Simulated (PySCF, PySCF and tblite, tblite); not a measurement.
# C7H14O: conformers and averaged spectra, part 2 of 3

PySCF and tblite. Atoms count from 0. Earlier steps stand in the parts before.

## 9. Shieldings, conformer 2: PBE0/pcSseg-1

The job: settings as JSON, then the geometry in Å.

```
{"job": {"xc": "PBE0", "basis": "pcSseg-1", "kind": "nmr", "pop": false}, "charge": 0, "multiplicity": 1}
C      2.466282    -0.095891     0.638647
C      1.695683    -0.431296    -0.630435
C      0.181366    -0.218519    -0.572309
C     -0.526735    -1.097790     0.459003
C     -2.023424    -0.825541     0.455648
O     -2.307943     0.529292     0.682427
C     -1.743374     1.364567    -0.293164
C     -0.228387     1.236098    -0.339693
H      2.138204    -0.706921     1.493895
H      2.350871     0.961288     0.923776
H      3.542577    -0.280174     0.501206
H      2.096258     0.169342    -1.466103
H      1.885757    -1.484885    -0.900915
H     -0.215875    -0.507851    -1.565191
H     -0.338316    -2.166074     0.257192
H     -0.136701    -0.883175     1.468177
H     -2.533345    -1.392631     1.248995
H     -2.457377    -1.148047    -0.515706
H     -2.167769     1.123872    -1.292005
H     -2.048314     2.392323    -0.044621
H      0.180301     1.888235    -1.130234
H      0.179852     1.593165     0.620561
```

Output:

```text
coarse grid: 17368 points
cycle   1  E = -349.7939129792  dE =  8.686e-01  |g| = 6.083e-01  |ddm| = 3.979e+00
cycle   2  E = -349.7357416573  dE =  5.817e-02  |g| = 8.354e-01  |ddm| = 1.351e+00
cycle   3  E = -349.8734642791  dE = -1.377e-01  |g| = 8.792e-02  |ddm| = 8.694e-01
cycle   4  E = -349.8746550174  dE = -1.191e-03  |g| = 3.716e-02  |ddm| = 8.784e-02
cycle   5  E = -349.8749553263  dE = -3.003e-04  |g| = 7.995e-03  |ddm| = 3.764e-02
cycle   6  E = -349.8749683104  dE = -1.298e-05  |g| = 1.796e-03  |ddm| = 9.460e-03
cycle   7  E = -349.8749690402  dE = -7.298e-07  |g| = 3.868e-04  |ddm| = 1.755e-03
final grid: 164872 points
cycle   8  E = -349.9367544881  dE = -5.425e-05  |g| = 1.291e-02  |ddm| = 3.689e-02
cycle   9  E = -349.9367237526  dE =  3.074e-05  |g| = 1.820e-02  |ddm| = 2.218e-02
cycle  10  E = -349.9367891351  dE = -6.538e-05  |g| = 1.448e-03  |ddm| = 1.368e-02
cycle  11  E = -349.9367895713  dE = -4.362e-07  |g| = 2.755e-04  |ddm| = 1.580e-03
cycle  12  E = -349.9367895866  dE = -1.531e-08  |g| = 6.049e-05  |ddm| = 3.167e-04
cycle  13  E = -349.9367895873  dE = -6.421e-10  |g| = 2.773e-05  |ddm| = 8.107e-05
converged SCF energy = -349.9367895873

GIAO shielding tensors (ppm)
atom      isotropic    diamagn.    paramagn.     s11        s22        s33       span
  0 C      175.654     246.889     -71.235    169.921    172.804    184.238     14.317
  1 C      153.621     245.289     -91.667    141.911    148.802    170.151     28.240
  2 C      147.888     248.573    -100.684    137.687    139.582    166.396     28.708
  3 C      152.963     249.506     -96.543    141.982    155.304    161.604     19.622
  4 C      114.813     244.043    -129.230     90.358    100.475    153.606     63.248
  5 O      285.129     394.660    -109.531    225.990    294.759    334.638    108.649
  6 C      114.821     244.036    -129.216     90.370    100.447    153.646     63.276
  7 C      152.971     249.516     -96.545    141.973    155.328    161.611     19.638
  8 H       30.411      30.178       0.233     25.229     30.112     35.892     10.663
  9 H       30.412      30.179       0.233     25.230     30.114     35.893     10.663
 10 H       30.434      27.309       3.125     25.753     27.440     38.108     12.355
 11 H       29.916      30.807      -0.890     24.963     28.913     35.872     10.909
 12 H       29.916      30.807      -0.891     24.960     28.914     35.874     10.913
 13 H       30.038      33.992      -3.954     25.893     29.537     34.683      8.790
 14 H       30.441      31.975      -1.535     26.032     28.738     36.552     10.521
 15 H       29.832      32.370      -2.538     25.225     30.271     34.002      8.777
 16 H       27.341      28.062      -0.722     22.663     26.395     32.964     10.301
 17 H       28.073      29.486      -1.413     23.106     27.599     33.515     10.409
 18 H       28.073      29.483      -1.410     23.106     27.597     33.515     10.410
 19 H       27.342      28.060      -0.718     22.667     26.394     32.964     10.297
 20 H       30.444      31.980      -1.536     26.032     28.746     36.553     10.520
 21 H       29.835      32.379      -2.544     25.223     30.280     34.003      8.780
```

Run time: 32 s. Hardware: 1 thread of Arm Neoverse V2, shared host; peak memory 1 GiB.

In short: HOMO -7.17 eV, LUMO 1.46 eV; dipole 1.47 D.

## 10. Single-point energy, conformer 2: PBE0/def2-SVPD

Changed since step 9:

```diff
@@ -1,2 +1,2 @@
-{"job": {"xc": "PBE0", "basis": "pcSseg-1", "kind": "nmr", "pop": false}, "charge": 0, "multiplicity": 1}
+{"job": {"xc": "PBE0", "basis": "def2-SVPD", "kind": "sp"}, "charge": 0, "multiplicity": 1}
 C      2.466282    -0.095891     0.638647
```

Output:

```text
coarse grid: 17368 points
cycle   1  E = -349.6144457881  dE =  7.902e-01  |g| = 5.773e-01  |ddm| = 7.078e+00
cycle   2  E = -349.5493787877  dE =  6.507e-02  |g| = 8.250e-01  |ddm| = 2.205e+00
cycle   3  E = -349.6899408554  dE = -1.406e-01  |g| = 9.052e-02  |ddm| = 1.294e+00
cycle   4  E = -349.6912992876  dE = -1.358e-03  |g| = 3.762e-02  |ddm| = 1.935e-01
cycle   5  E = -349.6916185374  dE = -3.192e-04  |g| = 8.619e-03  |ddm| = 7.695e-02
cycle   6  E = -349.6916347285  dE = -1.619e-05  |g| = 1.943e-03  |ddm| = 2.542e-02
cycle   7  E = -349.6916356244  dE = -8.959e-07  |g| = 4.007e-04  |ddm| = 3.915e-03
final grid: 164872 points
cycle   8  E = -349.7518517294  dE = -7.241e-05  |g| = 1.209e-02  |ddm| = 2.328e-01
cycle   9  E = -349.7518234451  dE =  2.828e-05  |g| = 1.706e-02  |ddm| = 4.473e-02
cycle  10  E = -349.7518833674  dE = -5.992e-05  |g| = 1.469e-03  |ddm| = 2.447e-02
cycle  11  E = -349.7518838328  dE = -4.654e-07  |g| = 3.244e-04  |ddm| = 2.703e-03
cycle  12  E = -349.7518838557  dE = -2.286e-08  |g| = 7.452e-05  |ddm| = 8.585e-04
cycle  13  E = -349.7518838568  dE = -1.106e-09  |g| = 3.183e-05  |ddm| = 2.834e-04
cycle  14  E = -349.7518838570  dE = -2.440e-10  |g| = 3.081e-06  |ddm| = 5.600e-05
converged SCF energy = -349.7518838570
```

It took 27 s on 1 thread of Arm Neoverse V2, shared host; peak memory 1 GiB.

In short: HOMO -7.24 eV, LUMO 0.76 eV; dipole 1.53 D.

## 11. Shieldings, conformer 3: PBE0/pcSseg-1

The job: settings as JSON, then the geometry in Å.

```
{"job": {"xc": "PBE0", "basis": "pcSseg-1", "kind": "nmr", "pop": false}, "charge": 0, "multiplicity": 1}
C      2.483397    -0.655917     0.342191
C      1.346208     0.353442     0.392416
C      0.302684     0.186631    -0.718200
C     -0.484682    -1.128308    -0.631438
C     -1.516525    -1.092436     0.486117
O     -2.396140    -0.006816     0.349662
C     -1.727563     1.227363     0.378704
C     -0.706516     1.341776    -0.743970
H      3.234965    -0.447789     1.118751
H      2.996755    -0.628268    -0.633411
H      2.131497    -1.687733     0.499365
H      0.862469     0.311730     1.383668
H      1.765538     1.371801     0.313804
H      0.853302     0.193049    -1.675951
H     -1.017459    -1.289476    -1.583458
H      0.186207    -1.991453    -0.494801
H     -1.014189    -1.052931     1.476071
H     -2.134899    -2.002589     0.474970
H     -2.499087     2.006445     0.285456
H     -1.236946     1.371508     1.364536
H     -1.250533     1.325670    -1.703260
H     -0.188891     2.313687    -0.682076
```

Output:

```text
coarse grid: 17368 points
cycle   1  E = -349.7910310203  dE =  8.580e-01  |g| = 6.074e-01  |ddm| = 3.967e+00
cycle   2  E = -349.7370826310  dE =  5.395e-02  |g| = 8.234e-01  |ddm| = 1.348e+00
cycle   3  E = -349.8702631674  dE = -1.332e-01  |g| = 8.870e-02  |ddm| = 8.617e-01
cycle   4  E = -349.8714737252  dE = -1.211e-03  |g| = 3.694e-02  |ddm| = 8.674e-02
cycle   5  E = -349.8717730617  dE = -2.993e-04  |g| = 7.473e-03  |ddm| = 3.691e-02
cycle   6  E = -349.8717837949  dE = -1.073e-05  |g| = 2.118e-03  |ddm| = 8.854e-03
cycle   7  E = -349.8717848464  dE = -1.051e-06  |g| = 2.886e-04  |ddm| = 1.982e-03
final grid: 164872 points
cycle   8  E = -349.9345642265  dE = -7.350e-05  |g| = 1.277e-02  |ddm| = 4.239e-02
cycle   9  E = -349.9345355238  dE =  2.870e-05  |g| = 1.774e-02  |ddm| = 2.240e-02
cycle  10  E = -349.9345992814  dE = -6.376e-05  |g| = 1.513e-03  |ddm| = 1.357e-02
cycle  11  E = -349.9345997394  dE = -4.580e-07  |g| = 3.522e-04  |ddm| = 1.716e-03
cycle  12  E = -349.9345997639  dE = -2.454e-08  |g| = 7.921e-05  |ddm| = 3.945e-04
cycle  13  E = -349.9345997651  dE = -1.219e-09  |g| = 2.767e-05  |ddm| = 1.145e-04
cycle  14  E = -349.9345997653  dE = -1.759e-10  |g| = 4.709e-06  |ddm| = 2.533e-05
converged SCF energy = -349.9345997653

GIAO shielding tensors (ppm)
atom      isotropic    diamagn.    paramagn.     s11        s22        s33       span
  0 C      170.561     245.348     -74.788    157.149    168.832    185.701     28.552
  1 C      159.459     247.946     -88.488    139.280    167.574    171.522     32.242
  2 C      150.609     246.932     -96.322    136.172    152.287    163.369     27.198
  3 C      156.475     249.026     -92.551    145.101    159.070    165.254     20.153
  4 C      121.330     245.846    -124.516     94.799    101.894    167.297     72.498
  5 O      287.332     394.221    -106.888    230.835    296.355    334.806    103.971
  6 C      120.081     245.413    -125.331     94.674    101.597    163.974     69.299
  7 C      148.905     248.294     -99.389    137.666    151.629    157.420     19.754
  8 H       30.127      27.520       2.607     25.403     27.326     37.652     12.249
  9 H       30.607      28.978       1.629     26.354     28.239     37.228     10.874
 10 H       30.216      29.943       0.272     25.178     29.977     35.492     10.314
 11 H       29.378      32.164      -2.786     24.516     30.366     33.251      8.736
 12 H       30.318      31.806      -1.488     24.615     30.331     36.010     11.395
 13 H       29.910      33.453      -3.543     25.941     28.035     35.753      9.812
 14 H       29.658      31.261      -1.603     25.784     27.454     35.735      9.951
 15 H       30.006      32.202      -2.197     24.931     30.008     35.078     10.146
 16 H       27.853      30.555      -2.702     23.443     28.153     31.962      8.518
 17 H       27.739      28.547      -0.808     22.904     26.783     33.531     10.627
 18 H       27.711      28.067      -0.356     22.978     26.573     33.582     10.604
 19 H       27.838      30.173      -2.335     23.745     27.684     32.084      8.339
 20 H       29.344      30.769      -1.425     25.554     27.153     35.323      9.769
 21 H       30.344      31.370      -1.026     26.247     28.880     35.905      9.658
```

It took 32 s on 1 thread of Arm Neoverse V2, shared host; peak memory 1 GiB.

In short: HOMO -7.06 eV, LUMO 1.31 eV; dipole 1.50 D.

## 12. Single-point energy, conformer 3: PBE0/def2-SVPD

Changed since step 11:

```diff
@@ -1,2 +1,2 @@
-{"job": {"xc": "PBE0", "basis": "pcSseg-1", "kind": "nmr", "pop": false}, "charge": 0, "multiplicity": 1}
+{"job": {"xc": "PBE0", "basis": "def2-SVPD", "kind": "sp"}, "charge": 0, "multiplicity": 1}
 C      2.483397    -0.655917     0.342191
```

Output:

```text
coarse grid: 17368 points
cycle   1  E = -349.6116078285  dE =  7.794e-01  |g| = 5.761e-01  |ddm| = 6.931e+00
cycle   2  E = -349.5511720641  dE =  6.044e-02  |g| = 8.119e-01  |ddm| = 2.090e+00
cycle   3  E = -349.6866882928  dE = -1.355e-01  |g| = 9.183e-02  |ddm| = 1.151e+00
cycle   4  E = -349.6880949275  dE = -1.407e-03  |g| = 3.715e-02  |ddm| = 1.806e-01
cycle   5  E = -349.6884096731  dE = -3.147e-04  |g| = 8.018e-03  |ddm| = 7.391e-02
cycle   6  E = -349.6884228546  dE = -1.318e-05  |g| = 2.316e-03  |ddm| = 2.507e-02
cycle   7  E = -349.6884241596  dE = -1.305e-06  |g| = 2.991e-04  |ddm| = 4.291e-03
final grid: 164872 points
cycle   8  E = -349.7496899462  dE = -9.898e-05  |g| = 1.190e-02  |ddm| = 2.900e-01
cycle   9  E = -349.7496651725  dE =  2.477e-05  |g| = 1.638e-02  |ddm| = 4.813e-02
cycle  10  E = -349.7497217550  dE = -5.658e-05  |g| = 1.572e-03  |ddm| = 2.334e-02
cycle  11  E = -349.7497222653  dE = -5.102e-07  |g| = 4.155e-04  |ddm| = 3.462e-03
cycle  12  E = -349.7497223016  dE = -3.639e-08  |g| = 1.085e-04  |ddm| = 1.047e-03
cycle  13  E = -349.7497223042  dE = -2.524e-09  |g| = 3.361e-05  |ddm| = 4.205e-04
cycle  14  E = -349.7497223044  dE = -2.694e-10  |g| = 5.395e-06  |ddm| = 6.095e-05
converged SCF energy = -349.7497223044
```

It took 26 s on 1 thread of Arm Neoverse V2, shared host; peak memory 1.1 GiB.

Key values: HOMO -7.13 eV, LUMO 0.65 eV; dipole 1.54 D.

## 13. Couplings, conformer 1: B3LYP/pcSseg-1+pcJ-1

The job: settings as JSON, then the geometry in Å.

```
{"job": {"xc": "B3LYP", "basis": {"default": "pcSseg-1", "H": "pcJ-1"}, "nuclei": ["H", "F", "P", "Si", "B"], "kind": "j"}, "charge": 0, "multiplicity": 1}
C      2.753136     0.248692    -0.154808
C      1.617818    -0.528306     0.493626
C      0.242732    -0.286297    -0.123619
C     -0.820220    -1.201350     0.483877
C     -2.197456    -0.898044    -0.084400
O     -2.550574     0.448205     0.090665
C     -1.647905     1.318820    -0.537171
C     -0.232530     1.162211    -0.002258
H      3.723039    -0.013910     0.293967
H      2.626680     1.336489    -0.041533
H      2.818054     0.033704    -1.234192
H      1.836639    -1.609160     0.437611
H      1.568516    -0.288654     1.571761
H      0.308984    -0.524838    -1.204628
H     -0.567117    -2.260536     0.308482
H     -0.846216    -1.051678     1.577980
H     -2.974334    -1.496870     0.414329
H     -2.218768    -1.159351    -1.165010
H     -1.649372     1.140954    -1.634823
H     -2.023514     2.339396    -0.369192
H      0.438736     1.849609    -0.542059
H     -0.216737     1.460301     1.061763
```

Output:

```text
coarse grid: 17368 points
cycle   1  E = -350.1983916523  dE =  7.813e-01  |g| = 6.988e-01  |ddm| = 3.531e+00
cycle   2  E = -350.0879878286  dE =  1.104e-01  |g| = 1.032e+00  |ddm| = 1.719e+00
cycle   3  E = -350.3021293299  dE = -2.141e-01  |g| = 1.194e-01  |ddm| = 1.191e+00
cycle   4  E = -350.3043828741  dE = -2.254e-03  |g| = 4.837e-02  |ddm| = 1.218e-01
cycle   5  E = -350.3048964821  dE = -5.136e-04  |g| = 9.863e-03  |ddm| = 4.881e-02
cycle   6  E = -350.3049154886  dE = -1.901e-05  |g| = 2.853e-03  |ddm| = 1.198e-02
cycle   7  E = -350.3049173794  dE = -1.891e-06  |g| = 4.096e-04  |ddm| = 2.522e-03
final grid: 164872 points
cycle   8  E = -350.3834352632  dE = -7.212e-05  |g| = 8.015e-03  |ddm| = 3.635e-02
cycle   9  E = -350.3834225763  dE =  1.269e-05  |g| = 1.116e-02  |ddm| = 1.450e-02
cycle  10  E = -350.3834500186  dE = -2.744e-05  |g| = 1.130e-03  |ddm| = 8.833e-03
cycle  11  E = -350.3834502438  dE = -2.252e-07  |g| = 3.275e-04  |ddm| = 1.304e-03
cycle  12  E = -350.3834502643  dE = -2.049e-08  |g| = 6.709e-05  |ddm| = 3.525e-04
cycle  13  E = -350.3834502651  dE = -8.230e-10  |g| = 2.586e-05  |ddm| = 8.732e-05
converged SCF energy = -350.3834502651

Indirect spin-spin couplings (Hz)
  i      j    bonds     total        FC       PSO       DSO        SD
  8 H    9 H    2    -14.736   -14.617     2.312    -2.432         -
  8 H   10 H    2    -14.514   -14.372     2.353    -2.495         -
  8 H   11 H    3      4.749     4.854     0.208    -0.313         -
  8 H   12 H    3      3.142     3.265     0.325    -0.447         -
  8 H   13 H    4     -0.516    -0.323     1.071    -1.264         -
  8 H   15 H    5     -0.169    -0.073     0.635    -0.730         -
  8 H   20 H    5     -0.166    -0.058     0.690    -0.798         -
  9 H   10 H    2    -13.572   -13.464     2.218    -2.325         -
  9 H   11 H    3     16.917    17.317     2.289    -2.689         -
  9 H   12 H    3      4.873     4.971     0.228    -0.325         -
  9 H   13 H    4     -0.367    -0.256     0.256    -0.367         -
  9 H   16 H    6     -0.161    -0.023     0.784    -0.922         -
 10 H   11 H    3      3.660     3.788     0.390    -0.518         -
 10 H   12 H    3     16.325    16.721     2.296    -2.692         -
 11 H   12 H    2    -15.102   -15.124     1.707    -1.684         -
 11 H   13 H    3      3.198     3.216     0.007    -0.025         -
 11 H   15 H    4     -0.271    -0.252    -0.094     0.075         -
 11 H   18 H    5     -0.193    -0.071     0.769    -0.891         -
 11 H   19 H    5      0.305     0.486     1.119    -1.301         -
 11 H   20 H    4     -0.836    -0.596     1.257    -1.498         -
 11 H   21 H    4     -0.454    -0.262     1.107    -1.299         -
 12 H   13 H    3     12.222    12.583     2.130    -2.491         -
 12 H   14 H    4     -0.355    -0.265     0.304    -0.394         -
 12 H   16 H    5     -0.164    -0.056     0.679    -0.786         -
 12 H   19 H    5     -0.199    -0.084     0.685    -0.800         -
 12 H   20 H    4     -0.388    -0.268     0.327    -0.447         -
 13 H   14 H    3      4.172     4.142    -0.176     0.206         -
 13 H   15 H    3     12.568    12.917     2.096    -2.445         -
 13 H   16 H    4     -0.547    -0.314     1.179    -1.412         -
 13 H   19 H    4     -0.567    -0.334     1.177    -1.411         -
 13 H   20 H    3      4.279     4.242    -0.228     0.265         -
 13 H   21 H    3     12.395    12.739     2.082    -2.425         -
 14 H   15 H    2    -14.431   -14.488     1.707    -1.650         -
 14 H   16 H    3      1.852     1.916     0.218    -0.282         -
 14 H   17 H    3      2.431     2.417    -0.035     0.049         -
 14 H   18 H    5     -0.233    -0.042     0.859    -1.050         -
 14 H   19 H    5      0.407     0.705     1.538    -1.836         -
 14 H   20 H    4      1.913     2.148     1.492    -1.728         -
 14 H   21 H    4     -0.586    -0.368     1.277    -1.495         -
 15 H   16 H    3      5.201     5.222    -0.051     0.030         -
 15 H   17 H    3     13.129    13.528     2.145    -2.544         -
 15 H   18 H    5     -0.322    -0.043     1.325    -1.603         -
 15 H   20 H    4     -0.607    -0.389     1.268    -1.486         -
 16 H   17 H    2    -12.909   -12.807     1.660    -1.762         -
 16 H   18 H    4     -0.740    -0.431     1.437    -1.747         -
 16 H   19 H    4      0.283     0.580     1.734    -2.031         -
 16 H   20 H    5      0.450     0.744     1.521    -1.816         -
 17 H   18 H    4      0.294     0.042    -1.565     1.817         -
 17 H   19 H    4     -0.746    -0.437     1.437    -1.747         -
 17 H   20 H    5     -0.227    -0.041     0.832    -1.018         -
 17 H   21 H    5     -0.315    -0.038     1.316    -1.594         -
 18 H   19 H    2    -12.993   -12.894     1.648    -1.747         -
 18 H   20 H    3      2.489     2.458    -0.104     0.135         -
 18 H   21 H    3     13.075    13.471     2.123    -2.519         -
 19 H   20 H    3      1.953     2.000     0.157    -0.204         -
 19 H   21 H    3      5.198     5.218    -0.074     0.054         -
 20 H   21 H    2    -14.317   -14.388     1.635    -1.563         -
```

Wall time 1.7 min (1 thread of Arm Neoverse V2, shared host); peak memory 1.2 GiB.

This run: HOMO -6.91 eV, LUMO 1.15 eV; dipole 1.45 D.

[end of part 2 of 3]
